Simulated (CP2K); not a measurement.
# A workflow on C2H3BO (SMILES BC1=CO1)

We compute a geometry optimisation (GFN2-xTB), then the harmonic vibrations of C2H3BO. 

The results are computed with CP2K 2026.2.

3 further runs of the same task are left out: 1 that didn't finish, 2 set aside as unsound or not needed.

**1. The structure to begin with**

C2H3BO: 7 atoms, total charge 0, spin state singlet. SMILES: `BC1=CO1`. All atoms were displaced at random from a relaxed shape. The run starts from this shape.

Bond lengths: B1–C2 1.402 Å, C2–C3 1.355 Å, C3–O4 1.301 Å, B1–H5 1.182 Å, B1–H6 1.142 Å, C3–H7 1.095 Å. Angles: B1–C2–C3 177.6°, C2–C3–O4 80.8°, C2–B1–H5 118.9°, C2–B1–H6 118.2°, C2–C3–H7 146.6°, O4–C3–H7 132.6°, H5–B1–H6 122.3°. A long bond or contact: C2–O4 1.721 Å.

**2. A structure relaxation at GFN2-xTB (run 1)**

Contents of molecule.xyz:

```xyz
7

B     -0.896292     0.896004    -0.451105
C      0.094156     0.036006     0.044149
C      1.089782    -0.760306     0.502332
O      0.380005    -1.653121    -0.123177
H     -1.801563     0.436797    -1.057628
H     -0.869656     1.991504    -0.128856
H      2.014021    -0.823462     1.086660
```

Contents of run.inp:

```
&GLOBAL
 PROJECT run
 RUN_TYPE GEO_OPT
 PRINT_LEVEL LOW
&END GLOBAL

&FORCE_EVAL
 METHOD Quickstep
 &DFT
  &QS
   METHOD XTB
   EPS_DEFAULT 1.0E-10
   &XTB
    GFN_TYPE TBLITE
    &TBLITE
     METHOD GFN2
    &END TBLITE
    CHECK_ATOMIC_CHARGES F
   &END XTB
  &END QS
  ! isolated system
  &POISSON
   PERIODIC NONE
   POISSON_SOLVER ANALYTIC
  &END POISSON
  ! self-consistent field
  &SCF
   SCF_GUESS ATOMIC
   EPS_SCF 1.0E-07
   MAX_SCF 150
   ADDED_MOS 8
   &DIAGONALIZATION
    ALGORITHM STANDARD
   &END DIAGONALIZATION
   &MIXING
    METHOD DIRECT_P_MIXING
    ALPHA 0.4
   &END MIXING
   &SMEAR ON
    METHOD FERMI_DIRAC
    ELECTRONIC_TEMPERATURE [K] 300
   &END SMEAR
  &END SCF
  ! extra output
  &PRINT
   &MOMENTS
    PERIODIC F
    REFERENCE COM
    MAX_MOMENT 1
   &END MOMENTS
   &MULLIKEN OFF
   &END MULLIKEN
   &HIRSHFELD OFF
   &END HIRSHFELD
  &END PRINT
 &END DFT
 &SUBSYS
  ! box in angstrom
  &CELL
   ABC 19.8 19.6 18.1
   PERIODIC NONE
  &END CELL
  &TOPOLOGY
   COORD_FILE_NAME molecule.xyz
   COORD_FILE_FORMAT XYZ
   &CENTER_COORDINATES
   &END CENTER_COORDINATES
  &END TOPOLOGY
 &END SUBSYS
&END FORCE_EVAL

! ionic moves
&MOTION
 &GEO_OPT
  OPTIMIZER LBFGS
  MAX_ITER 100
  MAX_FORCE 1.0E-04
  RMS_FORCE 6.7E-05
 &END GEO_OPT
 ! extra output
 &PRINT
  &TRAJECTORY
   &EACH
    GEO_OPT 1
   &END EACH
  &END TRAJECTORY
  &FORCES ON
   &EACH
    GEO_OPT 1
   &END EACH
  &END FORCES
  &RESTART OFF
  &END RESTART
  &RESTART_HISTORY OFF
  &END RESTART_HISTORY
 &END PRINT
&END MOTION
```

Launch:

```
$ OMP_NUM_THREADS=1 cp2k.psmp -i run.inp > run.out 2>&1
```

Standard output:

```text
CP2K| version string:                                       CP2K version 2026.2
[...]
 GLOBAL| Method name                                                        CP2K
[...]
 GLOBAL| Run type                                                        GEO_OPT
[...]
                             - Atoms:                                          7
[...]
                             - Spherical basis functions:                     19
[...]
 Number of electrons:                                                         20
[...]
  *** SCF run converged in    20 steps ***
[...]
 ENERGY| Total FORCE_EVAL ( QS ) energy [hartree]            -10.978502089115690
[...]
 OPT| Step number                                                              1
[...]
 OPT| Total energy [hartree]                                      -10.9825738493
[...]
 OPT| Step number                                                             27
[...]
 OPT| Total energy [hartree]                                      -10.9839059304
[...]
 OPT| Step number                                                             28
[...]
 OPT| Total energy [hartree]                                      -10.9839060234
[...]
 ***                    GEOMETRY OPTIMIZATION COMPLETED                      ***
[...]
  *** SCF run converged in     1 steps ***
[...]
  Fermi energy:                                                -0.32834896240427
[...]
 TB_DIPOLE| Moment [Debye]          0.79782032       1.70763460       0.87011720
 TB_DIPOLE| Derivative [a.u.]       0.00000000       0.00000000       0.00000000
 ENERGY| Total FORCE_EVAL ( QS ) energy [hartree]            -10.983906023399014
[...]
```

It took 0.95 s on 1 thread of Arm Neoverse V1, shared host.

Steps, from the record of the run:

```tsv
step	energy from the first frame kept (eV)	largest force (eV/Å)
1	0.0000	1.1056
3	-0.0272	0.2591
5	-0.0343	0.1892
7	-0.0352	0.0618
9	-0.0354	0.0394
11	-0.0358	0.0425
13	-0.0359	0.0203
15	-0.0360	0.0331
17	-0.0361	0.0186
19	-0.0362	0.0261
21	-0.0362	0.0120
23	-0.0362	0.0080
25	-0.0362	0.0077
27	-0.0362	0.0111
29	-0.0362	0.0018
```

After the run. Bond lengths: B1–C2 1.459 Å, C2–C3 1.312 Å, C3–O4 1.295 Å, B1–H5 1.165 Å, B1–H6 1.169 Å, C3–H7 1.072 Å. Angles: B1–C2–C3 178.7°, C2–C3–O4 81.6°, C2–B1–H5 122.5°, C2–B1–H6 115.2°, C2–C3–H7 148.0°, O4–C3–H7 130.4°, H5–B1–H6 122.3°. A long bond or contact: C2–O4 1.703 Å.

**3. The harmonic vibrations at GFN2-xTB (run 2)**

Contents of molecule.xyz:

```xyz
7

B      8.850470    10.505780     8.598759
C      9.914450     9.637134     9.091242
C     10.884940     8.880059     9.546696
O     10.209196     7.967817     8.923211
H      7.966111    10.107985     7.952491
H      8.947067    11.631490     8.898639
H     11.794614     8.808816    10.109726
```

Contents of mol.inp:

```
&GLOBAL
    PROJECT mol
    RUN_TYPE VIBRATIONAL_ANALYSIS
    PRINT_LEVEL LOW
&END

&VIBRATIONAL_ANALYSIS
    DX 0.02
    INTENSITIES T
    NPROC_REP 1
    &PRINT
        &PROGRAM_RUN_INFO ON
        &END
    &END
&END

&FORCE_EVAL
    METHOD QUICKSTEP
    &DFT
        CHARGE 0
        MULTIPLICITY 1
        &QS
            METHOD XTB
            EPS_DEFAULT 1.0E-10
            &XTB
                GFN_TYPE TBLITE
                &TBLITE
                    METHOD GFN2
                &END
                CHECK_ATOMIC_CHARGES F
            &END
        &END
        &POISSON
            PERIODIC NONE
            POISSON_SOLVER ANALYTIC
        &END
        &SCF
            SCF_GUESS ATOMIC
            EPS_SCF 1.0E-08
            MAX_SCF 150
            ADDED_MOS 8
            &DIAGONALIZATION
                ALGORITHM STANDARD
            &END
            &MIXING
                METHOD DIRECT_P_MIXING
                ALPHA 0.4
            &END
            &SMEAR ON
                METHOD FERMI_DIRAC
                ELECTRONIC_TEMPERATURE [K] 300
            &END
        &END
        &PRINT
            &MOMENTS
                PERIODIC F
                REFERENCE COM
                MAX_MOMENT 1
            &END
            &MULLIKEN OFF
            &END
            &HIRSHFELD OFF
            &END
        &END
    &END
    &SUBSYS
        &CELL
            ABC [angstrom] 19.8 19.7 18.2
            PERIODIC NONE
        &END
        &TOPOLOGY
            COORD_FILE_NAME molecule.xyz
            COORD_FILE_FORMAT XYZ
            &CENTER_COORDINATES
            &END
        &END
    &END
&END
```

Launch:

```
$ OMP_NUM_THREADS=1 cp2k.psmp mol.inp > mol.out
```

Standard output:

```text
CP2K| version string:                                       CP2K version 2026.2
[...]
 GLOBAL| Method name                                                        CP2K
[...]
 GLOBAL| Run type                                           VIBRATIONAL_ANALYSIS
[...]
                             - Atoms:                                          7
[...]
                             - Spherical basis functions:                     19
[...]
  Dipole moment [Debye]
    X=   -0.00340923 Y=   -0.00155263 Z=    0.00159414     Total=     0.00407122
 VIB|
[...]
 VIB|Frequency (cm^-1)  2.1932888644E+02    2.3635702966E+02    2.7327764013E+02
 VIB|IR int (KM/Mole)   9.0169373019E+00    1.5481455412E+00    3.4918645790E+01
[...]
 VIB|Frequency (cm^-1)  1.1708882632E+03    1.3118815437E+03    1.7972475988E+03
 VIB|IR int (KM/Mole)   3.3303820000E+01    2.9190281572E+02    4.0040930133E+01
[...]
 VIB|Frequency (cm^-1)  2.6381526718E+03    2.6943855901E+03    3.1326726198E+03
 VIB|IR int (KM/Mole)   1.2641723430E+02    1.0907476322E+02    1.3124072257E+01
[...]
```

Wall time 1.3 s (1 thread of Arm Neoverse V1, shared host).

**4. Outcome**

```
                                                  quantity         value
                  run 1, GFN2-xTB: total energy at the end  -10.98391 Eh
run 1, GFN2-xTB: dipole moment (from atomic charges alone)        2.08 D
               run 2, GFN2-xTB: lowest harmonic wavenumber      219 cm⁻¹
              run 2, GFN2-xTB: highest harmonic wavenumber     3133 cm⁻¹
                        run 2, GFN2-xTB: zero-point energy  108.9 kJ/mol
```

What this shows: The dipole (run 1, GFN2-xTB) comes from point charges on the atoms alone, without atomic dipoles, so it is partial. The optimisation (run 1, GFN2-xTB) took 28 steps and changed the energy by -0.147 eV. All 15 modes (run 2, GFN2-xTB) are real, so the shape is a minimum at this level.
